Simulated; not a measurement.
# BeSb2: from a guess to a relaxed structure, part 2 of 2

Aim: relax a trial structure of BeSb2 and see where it ends.

DFT PBE+D3(BJ), scalar-relativistic, plane waves, PAW.

### Step 4. Full relaxation

The end of the coarse run is the new start.

Input file input.yaml:

```yaml
crystal:
  lattice:
    - [3.8506257158, -1.523e-07, 0.0]
    - [-1.925312726, 3.3347397665, 0.0]
    - [0.0, 0.0, 39.94826228]
  atoms:
    - { symbol: Be, position: [0.3333333333, 0.6666666667, 0.3283487246] }
    - { symbol: Be, position: [0.0, 0.0, 0.3576200802] }
    - { symbol: Sb, position: [0.6666666667, 0.3333333333, 0.2363768388] }
    - { symbol: Sb, position: [0.3333333333, 0.6666666667, 0.1914709101] }
    - { symbol: Sb, position: [0.3333333333, 0.6666666667, 0.3882733741] }
    - { symbol: Sb, position: [0.0, 0.0, 0.2969174402] }
  periodic: [true, true, false]
basis:
  ecutwfc: 420
kpoints:
  mp_grid: { grid: [12, 12, 1] }
hamiltonian:
  xc: pbe
  dispersion: d3bj
scf:
  occupations: { method: gaussian, width: 0.1 }
output:
  forces: true
  stress: true
  eigenvalues: true
  write_density: true
  write_potential: true
  elf: true
  volumetric_format: npy
relax:
  adjacent_minimum: "off"
  f_tol: 0.01
  max_steps: 80
  cell: { stress_2d_tol: 0.02 }
```

Launch:

```bash
dft run input.yaml --threads 1 --pin off --max-ram 2560MiB --backend cpu --events-out ev --progress --plain --runs-dir out
```

Log, cut to the lines that bear on the results:

```text
Warning: RAYON_NUM_THREADS=1 ignored (pool sized by the plan → 1); use --threads N
[...]
Pseudopotentials: kind: paw
Pseudopotential: Be, paw, valence charge 2, recommended cutoff 420 eV (normal), Be.paw
Pseudopotential: Sb, paw, valence charge 15, recommended cutoff 420 eV (normal), Sb.paw
Functional definition: PBE
[...]
Crystal: 6 atoms, lattice volume = 512.969 Å³
Basis set: ecut = 420 eV, 10009 PW (Γ), exchange–correlation on 54×54×540 points (8 copies of the dense FFT grid, shifted against one another)
Bands: 39, of which v1, the nominal top of the filled ones, is band 32 counted from 1 (31 counted from 0)
Symmetry: 6 space group operations
Space group: P3m1 (ITA 156), of the structure as read, at distance tolerance 8.0e-5 Å
k-points: 19 of 144 (time reversal used)
[...]
SCF iter   1: F=—  HF=-26124.108329 eV  |F-HF|=—  |Δ(HF+E_count)|=         —  Δρ=1.94e-3  dr2=9.19e-1  ethr=1.77e-3  ⟨swp⟩=18.7  Hψ=5478  notcnv=0  defer=2
[...]
WARN: The output density's exchange-correlation potential varies sharply where the density is thin. Do not read a vacuum level from v_tot or v_xc, or from such a field of the output density. On a cell that repeats whose density bears no net charge and no dipole along the vacuum's axis use [...]
       -0.000000       0.000000       0.000000
  P = ½ c Tr σ = 0.0008 N/m
--- Band table (eV; the first three rows and the last of 19) ---
[...]
  ° read free of the cell's end (the report's vacuum.weakly_bound_levels)
--- Relaxed structure (4 steps of the walk, 4 accepted, 1 SCFs on fresh bases) ---
  F+E_penalty+E_count = -26124.08200988 eV   max|allowed force component| = 2.552e-3 eV/Å   (the final SCF, on the basis selected at the relaxed cell)
  cell:  # Å, volume = 517.4594 Å³
    - [3.867442636747555, -1.5296765454673495e-7, 4.815230523643992e-83]
    - [-1.9337211858999026, 3.3493036475862823, -1.0567481938045718e-82]
    - [4.9955537413102114e-82, -9.77505085881255e-82, 39.94826228]
  atoms:
    - { symbol: Be, position: [0.3333333333333334, 0.6666666666666666, 0.32809909980307905] }
    - { symbol: Be, position: [-1.2456070603691015e-17, -2.1587669928041307e-17, 0.3573068505864022] }
    - { symbol: Sb, position: [0.6666666666666667, 0.33333333333333326, 0.23637896014119852] }
    - { symbol: Sb, position: [0.3333333333333334, 0.6666666666666666, 0.19198457219567197] }
    - { symbol: Sb, position: [0.3333333333333334, 0.6666666666666666, 0.38794921229875007] }
    - { symbol: Sb, position: [-1.2193282827860796e-17, -2.1587669916039402e-17, 0.2972886729748981] }
```

Wall time 4.4 min (1 thread of Arm Neoverse V1, shared host); peak memory 0.76 GiB.

The steps of the relaxation:

| step | energy from step 1 (eV/cell) | largest force component (eV/Å) | area (Å²) |
| --- | --- | --- | --- |
| 1 | 0.0000 | 0.2155 | 12.841 |
| 2 | -0.0022 | 0.1658 | 12.983 |
| 3 | -0.0047 | 0.0133 | 12.954 |
| 4 | -0.0047 | 0.0025 | 12.953 |
| 5 | -0.0050 | 0.0026 | 12.953 |

Step 1 is the start. The plane-wave basis is chosen anew at step 5, where the geometry repeats and the energy can jump.

|  | before | after |
| --- | --- | --- |
| a (Å) | 3.851 | 3.867 |
| b (Å) | 3.851 | 3.867 |
| γ (°) | 120.0 | 120.0 |
| area (Å²/atom) | 2.14 | 2.16 |
| thickness between outermost nuclei (Å) | 7.86 | 7.83 |
| shortest distance (Å) | 2.394 | 2.391 |
| layer group | p3m1 (No. 69) | p3m1 (No. 69) |

Density in a lattice plane of the grid's cell (edges 3.87 and 39.95 Å, at 0.667 of the third edge), which holds Be and Sb.

Ten even steps from '0' (0.00 e/Å³) to '9' (11.50 e/Å³):
```
000000
000000
000000
000000
000000
000000
000000
000000
000000
000000
000000
014000
000000
000000
000000
019100
000000
000000
000000
000000
```
Columns run along the first of these edges and rows up along the second, over one cell in 6 and 20 even steps from the bottom left corner. Atoms in the plane (fractional): Be at (0.33, 0.33), Sb at (0.33, 0.19), Sb at (0.33, 0.39).

ELF in the same plane.

Ten even steps from ' ' (0.00) to '@' (0.80):
```
            
            
            
            
            
            
            
            
            
            
  ==**==    
**==  ==**::
**%%@@%%**--
****++****==
++..  ..++++
**::  --++--
--@@@@@@--  
            
            
            
```
Columns run along the first of these edges and rows up along the second, over one cell in 6 and 20 even steps from the bottom left corner. Atoms in the plane (fractional): Be at (0.33, 0.33), Sb at (0.33, 0.19), Sb at (0.33, 0.39).

Both are smooth fields of the valence electrons: close to the nuclei they are not physical.

The highest ELF values outside the cores: 0.85 beside Sb, off the lines to its neighbours, 1.5 Å from Sb; 0.77 on the Be–Sb line, 1.0 Å from Be; 0.71 beside Be, off the lines to its neighbours, 1.0 Å from Be.

### Step 5. Changing settings: occupations.method fermi_dirac, mixing.algorithm broyden, mixing.beta 0.7, mixing.ndim 16

Input file input.yaml:

```yaml
crystal:
  lattice:
    - [3.8674426367, -1.53e-07, 0.0]
    - [-1.9337211859, 3.3493036476, 0.0]
    - [0.0, 0.0, 39.94826228]
  atoms:
    - { symbol: Be, position: [0.3333333333, 0.6666666667, 0.3280990998] }
    - { symbol: Be, position: [0.0, 0.0, 0.3573068506] }
    - { symbol: Sb, position: [0.6666666667, 0.3333333333, 0.2363789601] }
    - { symbol: Sb, position: [0.3333333333, 0.6666666667, 0.1919845722] }
    - { symbol: Sb, position: [0.3333333333, 0.6666666667, 0.3879492123] }
    - { symbol: Sb, position: [0.0, 0.0, 0.297288673] }
  periodic: [true, true, false]
basis:
  ecutwfc: 420
kpoints:
  mp_grid: { grid: [12, 12, 1] }
hamiltonian:
  xc: pbe
  dispersion: d3bj
scf:
  occupations: { method: fermi_dirac, width: 0.1 }
  mixing: { algorithm: broyden, beta: 0.7, ndim: 16 }
output:
  forces: true
  eigenvalues: true
  stress: true
```

Launch:

```bash
dft run input.yaml --threads 1 --pin off --max-ram 2560MiB --backend cpu --events-out ev --progress --plain --runs-dir out
```

Log, cut to the lines that bear on the results:

```text
Warning: RAYON_NUM_THREADS=1 ignored (pool sized by the plan → 1); use --threads N
[...]
Pseudopotentials: kind: paw
Pseudopotential: Be, paw, valence charge 2, recommended cutoff 420 eV (normal), Be.paw
Pseudopotential: Sb, paw, valence charge 15, recommended cutoff 420 eV (normal), Sb.paw
Functional definition: PBE
[...]
Crystal: 6 atoms, lattice volume = 517.459 Å³
Basis set: ecut = 420 eV, 10177 PW (Γ), exchange–correlation on 54×54×540 points (8 copies of the dense FFT grid, shifted against one another)
Bands: 39, of which v1, the nominal top of the filled ones, is band 32 counted from 1 (31 counted from 0)
Symmetry: 6 space group operations
Space group: P3m1 (ITA 156), of the structure as read, at distance tolerance 8.0e-5 Å
k-points: 19 of 144 (time reversal used)
[...]
Free energy (F): -26124.109433 eV
[...]
E sigma→0 (E₀):  -26124.076494 eV
Entropy (-TS):   -0.065877 eV (-10.980 meV/atom)
Fermi energy:    -4.499075 eV
[...]
--- Forces (eV/Å), atoms counted from 1 ---
  atom   1  Be     0.00000000    -0.00000000    -0.00191249
  atom   2  Be    -0.00000000     0.00000000    -0.00625477
  atom   3  Sb    -0.00000000    -0.00000000    -0.02090003
  atom   4  Sb    -0.00000000    -0.00000000     0.00683636
  atom   5  Sb     0.00000000    -0.00000000     0.00957476
  atom   6  Sb     0.00000000     0.00000000     0.01267493
[...]
--- 2D stress c σ (N/m, compression-positive) ---
        0.044183      -0.000000       0.000000
       -0.000000       0.044183       0.000000
        0.000000       0.000000       0.000000
  P = ½ c Tr σ = 0.0442 N/m
--- Band table (eV; the first three rows and the last of 19) ---
[...]
  ° read free of the cell's end (the report's vacuum.weakly_bound_levels)
```

Run time: 39 s. Hardware: 1 thread of Arm Neoverse V1, shared host; peak memory 0.67 GiB.

| run | ending | energy change | gap (eV) | force (eV/Å) | cycles | time |
| --- | --- | --- | --- | --- | --- | --- |
| step 4 | converged | 0 | 0.00 | 0.00 | - | 4.4 min |
| variant | converged | +0.1 meV/atom (σ→0) | 0.00 | 0.02 | 7 | 39 s |

Changing the smearing and mixing leaves the energy as it was (+0.1 meV/atom).

### Step 6. Results

This closing draws on all 2 parts. Changes of volume or cell count from the first structure of part 1.

```
                              quantity                                 value
symmetry at the end (tolerance 0.05 Å)             layer group p3m1 (No. 69)
                          relaxed cell  a = 3.867 Å, b = 3.867 Å, γ = 120.0°
                                  area                          2.16 Å²/atom
    thickness between outermost nuclei                                7.83 Å
              energy over the elements                         +0.33 eV/atom
                       gap on the mesh                          none (metal)
```

**Reading.** The layer group p3m1 (No. 69) is kept, and the area per atom shrinks by 19.3 % from the first guess. The formation energy is positive, so the separate elements lie lower. No finished test with a distortion of lower symmetry is shown, so the end may be a saddle point. The runs treat Sb without spin-orbit coupling.
